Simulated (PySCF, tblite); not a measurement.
# C₃H₁₀AlNS: dynamics, then NMR shifts on frames, part 2 of 2

tblite 0.8.0 and PySCF 2.14.0. Atoms count from 0.

## 5. Nuclear shieldings: 625 fs, PBE0/pcSseg-1

Job settings and geometry (Å):

```
{"job": {"kind": "nmr", "xc": "PBE0", "basis": "pcSseg-1", "pop": false}, "charge": 0, "multiplicity": 1}
C     -0.891500     0.988600     0.873200
S     -2.127800     0.054500    -0.106100
C     -3.401100     0.144900     1.155800
Al    -0.656600    -1.901500    -0.168200
C      0.870700    -1.286000     0.816100
N      2.147700    -1.477900     0.542200
H      0.122300     1.022600     0.487900
H     -0.958500     2.102100     0.661000
H     -0.810700     0.642600     1.844300
H     -4.412800     0.090400     0.734400
H     -3.358100     1.170200     1.620300
H     -3.130600    -0.643800     1.867000
H     -0.554800    -1.621200    -1.726600
H     -1.813900    -2.938600     0.303000
H      0.747500    -1.085600     1.989700
H      2.261500    -1.799400    -0.531800
```

Level: GIAO PBE0/pcSseg-1 NMR shielding, non-relativistic, gas phase.

What it wrote:

```text
coarse grid: 13768 points
cycle   1  E = -815.0356707077  dE =  1.587e-01  |g| = 3.300e-01  |ddm| = 3.439e+00
cycle   2  E = -815.0287626058  dE =  6.908e-03  |g| = 4.021e-01  |ddm| = 7.313e-01
cycle   3  E = -815.0629711805  dE = -3.421e-02  |g| = 1.340e-01  |ddm| = 3.905e-01
cycle   4  E = -815.0667070435  dE = -3.736e-03  |g| = 4.406e-02  |ddm| = 1.092e-01
cycle   5  E = -815.0671664713  dE = -4.594e-04  |g| = 7.471e-03  |ddm| = 3.843e-02
cycle   6  E = -815.0671829992  dE = -1.653e-05  |g| = 2.007e-03  |ddm| = 1.187e-02
cycle   7  E = -815.0671839764  dE = -9.772e-07  |g| = 6.942e-04  |ddm| = 2.552e-03
final grid: 121976 points
cycle   8  E = -815.1036306639  dE = -3.071e-05  |g| = 8.452e-03  |ddm| = 2.640e-02
cycle   9  E = -815.1036182157  dE =  1.245e-05  |g| = 1.114e-02  |ddm| = 1.623e-02
cycle  10  E = -815.1036476866  dE = -2.947e-05  |g| = 1.766e-03  |ddm| = 9.510e-03
cycle  11  E = -815.1036483796  dE = -6.930e-07  |g| = 4.101e-04  |ddm| = 1.333e-03
cycle  12  E = -815.1036484181  dE = -3.857e-08  |g| = 7.891e-05  |ddm| = 3.946e-04
cycle  13  E = -815.1036484197  dE = -1.549e-09  |g| = 3.177e-05  |ddm| = 1.108e-04
cycle  14  E = -815.1036484199  dE = -2.528e-10  |g| = 4.519e-06  |ddm| = 3.134e-05
converged SCF energy = -815.1036484199

GIAO shielding tensors (ppm)
atom      isotropic    diamagn.    paramagn.     s11        s22        s33       span
  0 C      158.529     258.703    -100.175    119.402    161.257    194.926     75.524
  1 S      609.298    1059.930    -450.631    495.251    556.680    775.965    280.714
  2 C      159.108     254.429     -95.321    131.839    160.456    185.028     53.189
  3 Al     440.173     796.783    -356.610    411.491    435.083    473.947     62.456
  4 C      -46.777     251.283    -298.061   -227.472    -37.610    124.751    352.223
  5 N     -256.926     319.503    -576.429   -788.740   -178.482    196.444    985.184
  6 H       29.132      35.172      -6.040     23.151     28.076     36.169     13.018
  7 H       27.633      30.278      -2.645     22.330     25.292     35.278     12.948
  8 H       30.296      35.766      -5.470     26.313     26.951     37.624     11.311
  9 H       28.873      27.964       0.910     24.049     25.698     36.873     12.824
 10 H       28.830      28.503       0.327     23.778     27.406     35.306     11.528
 11 H       28.291      29.312      -1.021     22.473     27.215     35.184     12.711
 12 H       27.281      30.405      -3.124     23.688     26.602     31.553      7.864
 13 H       26.758      28.668      -1.910     23.545     25.968     30.762      7.217
 14 H       20.337      28.320      -7.984     13.487     21.134     26.388     12.901
 15 H       17.354      29.478     -12.124      4.686     23.059     24.316     19.630
```

Wall time 16 s (1 thread of Arm Neoverse V1, shared host); peak memory 0.82 GiB.

This run: δ C4 233.7, C0 28.4, C2 27.8, S1 -106, H15 14.36, H14 11.38 ppm.

## 6. NMR shieldings: 800 fs, PBE0/pcSseg-1

Job settings and geometry (Å):

```
{"job": {"kind": "nmr", "xc": "PBE0", "basis": "pcSseg-1", "pop": false}, "charge": 0, "multiplicity": 1}
C     -0.058800     1.392700     1.193000
S     -1.613700     0.599900     0.652700
C     -2.042900    -0.316300     2.086200
Al    -0.617900    -1.419700    -0.375200
C      0.357200    -2.168000     1.347900
N      1.553300    -1.772300     1.556600
H      0.356400     2.132800     0.414100
H     -0.248400     1.794100     2.186200
H      0.733600     0.674900     1.416900
H     -2.739000    -1.011100     1.770400
H     -2.721500     0.350300     2.664400
H     -1.272700    -0.951500     2.552000
H      0.406900    -0.937600    -1.401700
H     -1.993700    -1.873600    -0.345700
H     -0.142600    -2.828700     2.007200
H      2.003500    -1.121600     0.764600
```

Level: GIAO PBE0/pcSseg-1 NMR shielding, non-relativistic, gas phase.

What it wrote:

```text
coarse grid: 13768 points
cycle   1  E = -815.0350684430  dE =  2.974e-01  |g| = 3.638e-01  |ddm| = 3.494e+00
cycle   2  E = -815.0260392782  dE =  9.029e-03  |g| = 4.381e-01  |ddm| = 8.883e-01
cycle   3  E = -815.0692957941  dE = -4.326e-02  |g| = 1.044e-01  |ddm| = 5.026e-01
cycle   4  E = -815.0713178335  dE = -2.022e-03  |g| = 4.718e-02  |ddm| = 1.019e-01
cycle   5  E = -815.0718433796  dE = -5.255e-04  |g| = 6.500e-03  |ddm| = 4.045e-02
cycle   6  E = -815.0718558525  dE = -1.247e-05  |g| = 1.407e-03  |ddm| = 1.110e-02
cycle   7  E = -815.0718563911  dE = -5.385e-07  |g| = 2.525e-04  |ddm| = 1.906e-03
final grid: 121976 points
cycle   8  E = -815.1075556021  dE = -3.506e-05  |g| = 8.734e-03  |ddm| = 3.210e-02
cycle   9  E = -815.1075442156  dE =  1.139e-05  |g| = 1.116e-02  |ddm| = 1.781e-02
cycle  10  E = -815.1075735050  dE = -2.929e-05  |g| = 1.520e-03  |ddm| = 1.044e-02
cycle  11  E = -815.1075740038  dE = -4.988e-07  |g| = 4.261e-04  |ddm| = 1.335e-03
cycle  12  E = -815.1075740465  dE = -4.267e-08  |g| = 6.378e-05  |ddm| = 4.053e-04
cycle  13  E = -815.1075740476  dE = -1.123e-09  |g| = 1.730e-05  |ddm| = 9.340e-05
cycle  14  E = -815.1075740476  dE = -7.230e-11  |g| = 6.765e-06  |ddm| = 2.332e-05
converged SCF energy = -815.1075740476

GIAO shielding tensors (ppm)
atom      isotropic    diamagn.    paramagn.     s11        s22        s33       span
  0 C      161.432     253.374     -91.942    137.683    158.410    188.202     50.519
  1 S      607.741    1060.035    -452.293    452.304    609.692    761.228    308.923
  2 C      173.995     251.188     -77.193    154.196    169.543    198.247     44.051
  3 Al     413.652     797.218    -383.566    346.179    389.783    504.995    158.816
  4 C      -53.150     264.766    -317.916   -266.572    -34.493    141.615    408.187
  5 N     -267.068     321.447    -588.514   -832.158   -124.641    155.595    987.753
  6 H       28.195      29.290      -1.095     23.890     24.646     36.048     12.158
  7 H       29.621      30.245      -0.625     24.619     27.428     36.815     12.196
  8 H       28.839      33.891      -5.051     22.833     28.105     35.580     12.747
  9 H       31.064      32.663      -1.599     26.163     28.425     38.604     12.442
 10 H       28.523      27.287       1.235     21.682     26.266     37.620     15.938
 11 H       28.667      30.305      -1.638     23.767     27.246     34.989     11.222
 12 H       28.157      30.974      -2.817     24.975     26.360     33.136      8.161
 13 H       28.230      33.089      -4.859     24.420     27.380     32.891      8.472
 14 H       19.406      32.121     -12.715      4.743     25.086     28.389     23.646
 15 H       16.712      32.305     -15.593      0.875     22.842     26.418     25.543
```

Wall time 17 s (1 thread of Arm Neoverse V1, shared host); peak memory 0.82 GiB.

This run: δ C4 240.1, C0 25.5, C2 12.9, S1 -104, H15 15.01, H14 12.31 ppm.

## 7. Shielding tensors: 1000 fs, PBE0/pcSseg-1

Job settings and geometry (Å):

```
{"job": {"kind": "nmr", "xc": "PBE0", "basis": "pcSseg-1", "pop": false}, "charge": 0, "multiplicity": 1}
C      0.902400     1.679100     1.336200
S     -0.918400     1.341700     0.863400
C     -1.546700     0.480100     2.367400
Al    -1.403700    -0.775000    -0.317900
C     -1.005700    -2.438800     0.624400
N      0.195000    -2.869900     0.642900
H      1.439500     1.406700     0.507600
H      1.061000     2.738400     1.622800
H      1.088300     0.993700     2.172000
H     -2.563100     0.790300     2.694400
H     -0.818000     0.812700     3.160900
H     -1.464200    -0.578200     2.303900
H     -0.567600    -0.346800    -1.442900
H     -2.941000    -0.315400    -0.646700
H     -1.789000    -3.192400     1.062900
H      0.834300    -2.124900     0.286900
```

Level: GIAO PBE0/pcSseg-1 NMR shielding, non-relativistic, gas phase.

What it wrote:

```text
coarse grid: 13768 points
cycle   1  E = -815.0456480406  dE =  1.807e-01  |g| = 3.560e-01  |ddm| = 3.431e+00
cycle   2  E = -815.0381775791  dE =  7.470e-03  |g| = 4.367e-01  |ddm| = 7.885e-01
cycle   3  E = -815.0785775952  dE = -4.040e-02  |g| = 1.240e-01  |ddm| = 4.077e-01
cycle   4  E = -815.0819864700  dE = -3.409e-03  |g| = 3.579e-02  |ddm| = 1.104e-01
cycle   5  E = -815.0822821550  dE = -2.957e-04  |g| = 7.765e-03  |ddm| = 3.422e-02
cycle   6  E = -815.0823003323  dE = -1.818e-05  |g| = 1.850e-03  |ddm| = 1.290e-02
cycle   7  E = -815.0823011631  dE = -8.308e-07  |g| = 5.998e-04  |ddm| = 2.398e-03
final grid: 121976 points
cycle   8  E = -815.1165356489  dE = -2.014e-05  |g| = 8.275e-03  |ddm| = 2.313e-02
cycle   9  E = -815.1165240756  dE =  1.157e-05  |g| = 1.074e-02  |ddm| = 1.536e-02
cycle  10  E = -815.1165520927  dE = -2.802e-05  |g| = 1.328e-03  |ddm| = 9.357e-03
cycle  11  E = -815.1165524989  dE = -4.063e-07  |g| = 3.536e-04  |ddm| = 1.147e-03
cycle  12  E = -815.1165525266  dE = -2.769e-08  |g| = 7.301e-05  |ddm| = 3.441e-04
cycle  13  E = -815.1165525279  dE = -1.301e-09  |g| = 2.504e-05  |ddm| = 1.016e-04
cycle  14  E = -815.1165525281  dE = -1.492e-10  |g| = 5.400e-06  |ddm| = 2.826e-05
converged SCF energy = -815.1165525281

GIAO shielding tensors (ppm)
atom      isotropic    diamagn.    paramagn.     s11        s22        s33       span
  0 C      149.901     255.243    -105.342    113.373    145.595    190.736     77.363
  1 S      574.293    1059.413    -485.120    381.539    554.897    786.444    404.906
  2 C      154.989     253.212     -98.223    127.690    150.308    186.969     59.279
  3 Al     424.555     797.992    -373.437    392.121    424.986    456.558     64.437
  4 C      -35.753     261.737    -297.490   -198.501    -34.780    126.023    324.524
  5 N     -238.160     325.109    -563.269   -748.770   -159.857    194.147    942.917
  6 H       30.272      34.705      -4.433     25.316     28.182     37.317     12.001
  7 H       28.093      28.989      -0.896     23.669     25.592     35.018     11.349
  8 H       29.665      32.553      -2.888     25.113     28.747     35.134     10.021
  9 H       28.272      27.593       0.679     23.968     24.953     35.895     11.926
 10 H       29.027      29.019       0.008     23.526     28.018     35.537     12.011
 11 H       29.249      32.171      -2.922     23.751     29.041     34.954     11.203
 12 H       28.142      32.294      -4.152     24.613     26.695     33.120      8.507
 13 H       26.598      29.862      -3.264     23.716     25.338     30.739      7.023
 14 H       20.803      26.528      -5.725     15.426     22.005     24.977      9.552
 15 H       18.251      36.625     -18.374      2.504     23.946     28.304     25.800
```

It took 17 s on 1 thread of Arm Neoverse V1, shared host; peak memory 0.82 GiB.

This run: δ C4 222.7, C0 37.0, C2 31.9, S1 -71, H15 13.47, H14 10.91 ppm.

## 8. Run by run: NMR shifts

Shifts (ppm) of some atoms, chosen among heavy atoms and hydrogens apart, with basis size and wall time:

```tsv
frame	C4	C2	H9	H7	S1	Al3	N5	functions	time
250 fs	227.0	21.4	4.01	0.85	-87	32.4	512.5	166	17 s
425 fs	199.0	31.0	2.20	2.19	-84	43.5	474.9	166	16 s
625 fs	233.7	27.8	2.84	4.08	-106	49.8	524.7	166	16 s
800 fs	240.1	12.9	0.65	2.10	-104	76.3	534.8	166	17 s
1000 fs	222.7	31.9	3.45	3.62	-71	65.4	505.9	166	17 s
```

## 9. Summary of results

This closing draws on all 2 parts.

| quantity | value |
| --- | --- |
| thermostat | 600 K |
| mean temperature, second half | 651 K |
| mean potential energy above the minimum | 1.14 eV |
| 13C shifts against TMS (PBE0/pcSseg-1, 250 fs) | 227.0, 31.5, 21.4 ppm |
| 1H shifts against TMS (PBE0/pcSseg-1, 250 fs) | 14.06, 11.44, 4.67, 4.43, 4.01, 2.86, 2.53, 1.53, 1.16, 0.85 ppm |
| 33S shifts against CS2 (PBE0/pcSseg-1, 250 fs) | -87 ppm |
| 27Al shifts against AlH4- (PBE0/pcSseg-1, 250 fs) | 32.4 ppm |
| 15N shifts against NH3 (PBE0/pcSseg-1, 250 fs) | 512.5 ppm |
| range of the shift of N5 | 474.9 to 534.8 ppm |

In the second half the potential energy averages 1.14 eV above the minimum; equipartition over 42 harmonic modes at 600 K would give 1.09 eV. With 16 atoms the temperature swings widely (311 to 977 K). Shifts at one fixed geometry are not the observed spectrum, which averages over the motion. In the first frame run (250 fs): The widest tensor belongs to N5: span 973 ppm, with a paramagnetic part of -563 ppm. In ppm, N5 moves most: its shift spreads over 59.9 ppm, from 474.9 (425 fs) to 534.8 (800 fs).
